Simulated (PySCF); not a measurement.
# C₂H₇ClO₂Si: core binding energies at several levels of theory, part 3 of 4

PySCF 2.14.0. Atoms count from 0. The steps go on from the part before.

## (8) X-ray photoelectron lines: SCAN, X2C

The job: settings as JSON, then the geometry in Å.

```
{"job": {"kind": "xps", "basis": "pcX-1"}, "charge": 0, "multiplicity": 1}
C     -2.183959    -0.727653    -0.544126
O     -0.960880    -0.482067     0.096017
Si    -0.126135     0.930225     0.190615
Cl    -0.128623     1.772080    -1.704270
O      1.406304     0.615117     0.663965
C      2.331566    -0.182018    -0.033566
H     -2.328929    -1.815355    -0.619386
H     -2.203395    -0.300711    -1.561602
H     -3.030810    -0.307399     0.026214
H     -0.696154     1.898218     1.148160
H      1.979302    -1.223164    -0.122214
H      3.280896    -0.177889     0.520749
H      2.516325     0.212825    -1.047431
```

Method: delta-SCF UKS SCAN, pcX-1 on the ionised atom, pcseg-1 elsewhere, spin-free X2C.

Standard output:

```text
ground state, core basis on atom 0 (C), 137 functions
  cycle   1  E = -982.35129687  |g| = 8.32e-01
  cycle   2  E = -982.01366013  |g| = 1.55e+00
  cycle   3  E = -982.48380227  |g| = 1.36e-01
  cycle   4  E = -982.48792803  |g| = 4.91e-02
  cycle   5  E = -982.48862829  |g| = 1.17e-02
  cycle   6  E = -982.48866353  |g| = 2.72e-03
  cycle   7  E = -982.48866461  |g| = 9.45e-04
  cycle   8  E = -982.48866527  |g| = 5.58e-04
  cycle   9  E = -982.48866355  |g| = 7.60e-05
  E(ground) = -982.53735389 Eh
hole in C 1s of atom 0
  cycle   1  E = -971.18919417  |g| = 1.49e+00
  cycle   2  E = -968.48281780  |g| = 2.47e+00
  cycle   3  E = -971.26390732  |g| = 1.05e+00
  cycle   4  E = -971.67177281  |g| = 3.91e-01
  cycle   5  E = -971.72478182  |g| = 1.46e-01
  cycle   6  E = -971.73089499  |g| = 6.94e-02
  cycle   7  E = -971.73276195  |g| = 1.97e-02
  cycle   8  E = -971.73291716  |g| = 5.39e-03
  cycle   9  E = -971.73293480  |g| = 1.91e-03
  cycle  10  E = -971.73293886  |g| = 1.00e-03
  cycle  11  E = -971.73294018  |g| = 3.54e-04
  E(ion) = -971.78016684 Eh   <S^2> = 0.7710   hole on atom = 1.000   binding energy = 292.718 eV
ground state, core basis on atom 1 (O), 137 functions
  cycle   1  E = -982.49204624  |g| = 4.07e-02
  cycle   2  E = -982.49179170  |g| = 4.79e-02
  cycle   3  E = -982.49237331  |g| = 8.31e-03
  cycle   4  E = -982.49237634  |g| = 6.94e-03
  cycle   5  E = -982.49238459  |g| = 3.90e-04
  E(ground) = -982.53837689 Eh
hole in O 1s of atom 1
  cycle   1  E = -961.88344009  |g| = 2.22e+00
  cycle   2  E = -961.32179829  |g| = 2.23e+00
  cycle   3  E = -962.61345384  |g| = 4.87e-01
  cycle   4  E = -962.65350273  |g| = 3.30e-01
  cycle   5  E = -962.69599556  |g| = 8.47e-02
  cycle   6  E = -962.69833047  |g| = 2.95e-02
  cycle   7  E = -962.69885682  |g| = 5.11e-03
  cycle   8  E = -962.69887166  |g| = 1.41e-03
  cycle   9  E = -962.69887240  |g| = 5.37e-04
  cycle  10  E = -962.69887096  |g| = 1.82e-04
  E(ion) = -962.74517944 Eh   <S^2> = 0.7616   hole on atom = 1.000   binding energy = 538.600 eV
ground state, core basis on atom 2 (Si), 149 functions
  cycle   1  E = -982.59101956  |g| = 1.85e-01
  cycle   2  E = -982.59098831  |g| = 4.89e-02
  cycle   3  E = -982.59072113  |g| = 5.41e-02
  cycle   4  E = -982.59121581  |g| = 1.43e-02
  cycle   5  E = -982.59124814  |g| = 1.34e-03
  cycle   6  E = -982.59124782  |g| = 1.67e-04
  E(ground) = -982.59796886 Eh
hole in Si 1s of atom 2
  cycle   1  E = -913.59541028  |g| = 4.35e+00
  cycle   2  E = -913.45526799  |g| = 2.26e+00
  cycle   3  E = -914.02944079  |g| = 1.04e+00
  cycle   4  E = -914.59134946  |g| = 3.37e-01
  cycle   5  E = -914.62749792  |g| = 1.68e-01
  cycle   6  E = -914.63859647  |g| = 5.25e-02
  cycle   7  E = -914.63989744  |g| = 1.24e-02
  cycle   8  E = -914.63999806  |g| = 4.41e-03
  cycle   9  E = -914.64000329  |g| = 2.61e-03
  cycle  10  E = -914.64000652  |g| = 6.75e-04
  cycle  11  E = -914.64000609  |g| = 1.79e-04
  E(ion) = -914.65283965 Eh   <S^2> = 0.7521   hole on atom = 1.000   binding energy = 1848.881 eV
hole in Si 2p of atom 2
  cycle   1  E = -978.26032688  |g| = 1.24e+00
  cycle   2  E = -977.97432834  |g| = 1.25e+00
  cycle   3  E = -978.48471730  |g| = 4.11e-01
  cycle   4  E = -978.57256482  |g| = 1.08e-01
  cycle   5  E = -978.57475126  |g| = 7.19e-02
  cycle   6  E = -978.57700872  |g| = 1.56e-02
  cycle   7  E = -978.57714099  |g| = 3.46e-03
  cycle   8  E = -978.57714883  |g| = 1.77e-03
  cycle   9  E = -978.57715009  |g| = 7.94e-04
  cycle  10  E = -978.57714963  |g| = 1.93e-04
  E(ion) = -978.59262751 Eh   <S^2> = 0.7514   hole on atom = 1.003   binding energy = 108.991 eV
  2p3/2 = 108.832 eV   2p1/2 = 109.458 eV
ground state, core basis on atom 3 (Cl), 149 functions
  cycle   1  E = -982.66981094  |g| = 3.14e-01
  cycle   2  E = -982.66969653  |g| = 5.46e-02
  cycle   3  E = -982.66925574  |g| = 7.15e-02
  cycle   4  E = -982.67036270  |g| = 9.12e-03
  cycle   5  E = -982.67037528  |g| = 5.74e-03
  cycle   6  E = -982.67038271  |g| = 4.82e-04
  E(ground) = -982.70324588 Eh
hole in Cl 1s of atom 3
  cycle   1  E = -877.47291916  |g| = 5.47e+00
  cycle   2  E = -878.07614431  |g| = 2.08e+00
  cycle   3  E = -878.46986841  |g| = 7.79e-01
  cycle   4  E = -878.62807001  |g| = 4.76e-01
  cycle   5  E = -878.71081885  |g| = 1.11e-01
  cycle   6  E = -878.71534721  |g| = 1.81e-02
  cycle   7  E = -878.71544530  |g| = 1.03e-02
  cycle   8  E = -878.71549337  |g| = 3.60e-03
  cycle   9  E = -878.71549662  |g| = 1.80e-03
  cycle  10  E = -878.71549777  |g| = 2.64e-04
  E(ion) = -878.75696933 Eh   <S^2> = 0.7521   hole on atom = 1.000   binding energy = 2828.522 eV
hole in Cl 2p of atom 3
  cycle   1  E = -974.60716048  |g| = 1.70e+00
  cycle   2  E = -974.69239965  |g| = 1.19e+00
  cycle   3  E = -975.00906332  |g| = 3.71e-01
  cycle   4  E = -975.05405580  |g| = 1.89e-01
  cycle   5  E = -975.06708757  |g| = 2.71e-02
  cycle   6  E = -975.06743980  |g| = 7.76e-03
  cycle   7  E = -975.06746683  |g| = 2.57e-03
  cycle   8  E = -975.06747109  |g| = 5.99e-04
  cycle   9  E = -975.06747144  |g| = 4.17e-04
  E(ion) = -975.11011000 Eh   <S^2> = 0.7517   hole on atom = 1.001   binding energy = 206.620 eV
  2p3/2 = 206.023 eV   2p1/2 = 207.666 eV
```

Run time: 58 s. Hardware: 1 thread of Arm Neoverse N1, shared host; peak memory 0.53 GiB.

Binding energies by hole, beside the orbital energy of the ground state; the difference holds orbital relaxation and, for a density functional, its self-interaction error:

```tsv
hole	stands for	environment	ΔSCF (eV; 2p as the shell's mean)	−ε (eV)	⟨S²⟩
C1s on C0	C0, C5	methyl carbon bonded to O	292.72	275.1	0.771
O1s on O1	O1, O4	oxygen bonded to C, Si	538.60	516.8	0.762
Si1s on Si2	Si2	silicon bonded to Cl, 2 O, H	1848.88	1795.3	0.752
Si2p on Si2	Si2	silicon bonded to Cl, 2 O, H	109.04	98.0	0.751
Cl1s on Cl3	Cl3	chlorine bonded to Si	2828.52	2763.6	0.752
Cl2p on Cl3	Cl3	chlorine bonded to Si	206.57	193.4	0.752
```

Each hole run stands for the others of its class of like atoms.

With the spin-orbit splitting: Si2 2p3/2 108.83, 2p1/2 109.46 eV; Cl3 2p3/2 206.02, 2p1/2 207.67 eV. The table gives each 2p level as the mean over the whole 2p shell (two parts 2p3/2, one part 2p1/2), which differs a little from the single hole in the log.

## (9) Core-electron binding energies: SCAN, X2C

The job, as its differences from that of step 8:

```diff
@@ -1,2 +1,2 @@
-{"job": {"kind": "xps", "basis": "pcX-1"}, "charge": 0, "multiplicity": 1}
+{"job": {"kind": "xps", "basis": "def2-TZVP"}, "charge": 0, "multiplicity": 1}
 C     -2.183959    -0.727653    -0.544126
```

Level: delta-SCF UKS SCAN, def2-TZVP on the ionised atom, pcseg-1 elsewhere, spin-free X2C.

Standard output:

```text
ground state, core basis on atom 0 (C), 144 functions
  cycle   1  E = -982.37042915  |g| = 8.35e-01
  cycle   2  E = -982.02214565  |g| = 1.57e+00
  cycle   3  E = -982.50387642  |g| = 1.41e-01
  cycle   4  E = -982.50829161  |g| = 5.09e-02
  cycle   5  E = -982.50901996  |g| = 1.32e-02
  cycle   6  E = -982.50905749  |g| = 5.07e-03
  cycle   7  E = -982.50906545  |g| = 1.83e-03
  cycle   8  E = -982.50906170  |g| = 4.16e-04
  E(ground) = -982.55809662 Eh
hole in C 1s of atom 0
  cycle   1  E = -971.20913592  |g| = 1.46e+00
  cycle   2  E = -968.54156283  |g| = 2.33e+00
  cycle   3  E = -971.23508143  |g| = 1.08e+00
  cycle   4  E = -971.67035303  |g| = 4.04e-01
  cycle   5  E = -971.73068167  |g| = 1.58e-01
  cycle   6  E = -971.73771787  |g| = 8.23e-02
  cycle   7  E = -971.74034533  |g| = 2.20e-02
  cycle   8  E = -971.74054139  |g| = 5.67e-03
  cycle   9  E = -971.74056208  |g| = 2.19e-03
  cycle  10  E = -971.74056501  |g| = 1.11e-03
  cycle  11  E = -971.74056562  |g| = 4.08e-04
  E(ion) = -971.78784123 Eh   <S^2> = 0.7700   hole on atom = 1.000   binding energy = 293.074 eV
ground state, core basis on atom 1 (O), 144 functions
  cycle   1  E = -982.53762521  |g| = 5.32e-02
  cycle   2  E = -982.53631263  |g| = 9.95e-02
  cycle   3  E = -982.53813949  |g| = 8.19e-03
  cycle   4  E = -982.53814976  |g| = 2.39e-03
  cycle   5  E = -982.53815233  |g| = 9.95e-04
  cycle   6  E = -982.53815344  |g| = 3.58e-04
  E(ground) = -982.58425135 Eh
hole in O 1s of atom 1
  cycle   1  E = -961.92365916  |g| = 2.14e+00
  cycle   2  E = -961.40143402  |g| = 2.01e+00
  cycle   3  E = -962.61131687  |g| = 5.43e-01
  cycle   4  E = -962.68213507  |g| = 3.17e-01
  cycle   5  E = -962.72029713  |g| = 9.27e-02
  cycle   6  E = -962.72320447  |g| = 2.92e-02
  cycle   7  E = -962.72372640  |g| = 3.81e-03
  cycle   8  E = -962.72373500  |g| = 1.48e-03
  cycle   9  E = -962.72373460  |g| = 5.19e-04
  cycle  10  E = -962.72373468  |g| = 2.00e-04
  E(ion) = -962.77004864 Eh   <S^2> = 0.7613   hole on atom = 1.000   binding energy = 539.172 eV
ground state, core basis on atom 2 (Si), 146 functions
  cycle   1  E = -982.55175211  |g| = 1.21e-01
  cycle   2  E = -982.54697845  |g| = 1.98e-01
  cycle   3  E = -982.55432175  |g| = 2.31e-02
  cycle   4  E = -982.55442737  |g| = 5.04e-03
  cycle   5  E = -982.55443097  |g| = 1.44e-03
  cycle   6  E = -982.55443035  |g| = 7.66e-04
  cycle   7  E = -982.55442992  |g| = 1.81e-04
  E(ground) = -982.56190495 Eh
hole in Si 1s of atom 2
  cycle   1  E = -913.54507505  |g| = 2.95e+00
  cycle   2  E = -913.23691780  |g| = 1.99e+00
  cycle   3  E = -913.92520019  |g| = 9.64e-01
  cycle   4  E = -914.44950041  |g| = 2.35e-01
  cycle   5  E = -914.46121926  |g| = 1.55e-01
  cycle   6  E = -914.47165185  |g| = 3.57e-02
  cycle   7  E = -914.47231650  |g| = 7.35e-03
  cycle   8  E = -914.47234995  |g| = 2.59e-03
  cycle   9  E = -914.47235400  |g| = 8.60e-04
  cycle  10  E = -914.47235352  |g| = 6.12e-04
  cycle  11  E = -914.47235479  |g| = 2.43e-04
  E(ion) = -914.48556933 Eh   <S^2> = 0.7519   hole on atom = 1.000   binding energy = 1852.451 eV
hole in Si 2p of atom 2
  cycle   1  E = -978.22956471  |g| = 1.19e+00
  cycle   2  E = -977.85628436  |g| = 1.28e+00
  cycle   3  E = -978.42974002  |g| = 4.58e-01
  cycle   4  E = -978.53989864  |g| = 1.11e-01
  cycle   5  E = -978.54225474  |g| = 7.30e-02
  cycle   6  E = -978.54459565  |g| = 1.73e-02
  cycle   7  E = -978.54476174  |g| = 3.04e-03
  cycle   8  E = -978.54476586  |g| = 1.18e-03
  cycle   9  E = -978.54476687  |g| = 2.69e-04
  E(ion) = -978.56224910 Eh   <S^2> = 0.7513   hole on atom = 1.003   binding energy = 108.836 eV
  2p3/2 = 108.676 eV   2p1/2 = 109.291 eV
ground state, core basis on atom 3 (Cl), 146 functions
  cycle   1  E = -982.51837158  |g| = 4.81e-02
  cycle   2  E = -982.51813839  |g| = 4.96e-02
  cycle   3  E = -982.51875476  |g| = 1.28e-02
  cycle   4  E = -982.51878468  |g| = 4.14e-03
  cycle   5  E = -982.51878773  |g| = 8.26e-04
  cycle   6  E = -982.51878810  |g| = 2.12e-04
  E(ground) = -982.55085401 Eh
hole in Cl 1s of atom 3
  cycle   1  E = -877.31292365  |g| = 3.72e+00
  cycle   2  E = -877.68184941  |g| = 1.71e+00
  cycle   3  E = -878.13163050  |g| = 7.73e-01
  cycle   4  E = -878.36742595  |g| = 3.34e-01
  cycle   5  E = -878.40502900  |g| = 9.24e-02
  cycle   6  E = -878.40858001  |g| = 1.36e-02
  cycle   7  E = -878.40865005  |g| = 6.67e-03
  cycle   8  E = -878.40866871  |g| = 2.52e-03
  cycle   9  E = -878.40867124  |g| = 9.16e-04
  cycle  10  E = -878.40867189  |g| = 1.65e-04
  E(ion) = -878.45238740 Eh   <S^2> = 0.7518   hole on atom = 1.000   binding energy = 2832.664 eV
hole in Cl 2p of atom 3
  cycle   1  E = -974.44721178  |g| = 1.62e+00
  cycle   2  E = -974.40888129  |g| = 1.18e+00
  cycle   3  E = -974.79526213  |g| = 4.83e-01
  cycle   4  E = -974.88655495  |g| = 1.80e-01
  cycle   5  E = -974.89811671  |g| = 3.68e-02
  cycle   6  E = -974.89878493  |g| = 1.04e-02
  cycle   7  E = -974.89883456  |g| = 2.57e-03
  cycle   8  E = -974.89883664  |g| = 1.11e-03
  cycle   9  E = -974.89883679  |g| = 6.50e-04
  cycle  10  E = -974.89883761  |g| = 1.26e-04
  E(ion) = -974.94118386 Eh   <S^2> = 0.7515   hole on atom = 1.001   binding energy = 207.070 eV
  2p3/2 = 206.490 eV   2p1/2 = 208.111 eV
```

Run time: 65 s. Hardware: 1 thread of Arm Neoverse N1, shared host; peak memory 0.48 GiB.

Binding energies by hole, beside the orbital energy of the ground state; the difference holds orbital relaxation and, for a density functional, its self-interaction error:

```tsv
hole	stands for	environment	ΔSCF (eV; 2p as the shell's mean)	−ε (eV)	⟨S²⟩
C1s on C0	C0, C5	methyl carbon bonded to O	293.07	275.1	0.770
O1s on O1	O1, O4	oxygen bonded to C, Si	539.17	516.9	0.761
Si1s on Si2	Si2	silicon bonded to Cl, 2 O, H	1852.45	1796.1	0.752
Si2p on Si2	Si2	silicon bonded to Cl, 2 O, H	108.88	97.8	0.751
Cl1s on Cl3	Cl3	chlorine bonded to Si	2832.66	2764.3	0.752
Cl2p on Cl3	Cl3	chlorine bonded to Si	207.03	193.6	0.752
```

Each hole run stands for the others of its class of like atoms.

With the spin-orbit splitting: Si2 2p3/2 108.68, 2p1/2 109.29 eV; Cl3 2p3/2 206.49, 2p1/2 208.11 eV. The table gives each 2p level as the mean over the whole 2p shell (two parts 2p3/2, one part 2p1/2), which differs a little from the single hole in the log.

(Continued in part 4 of 4.)
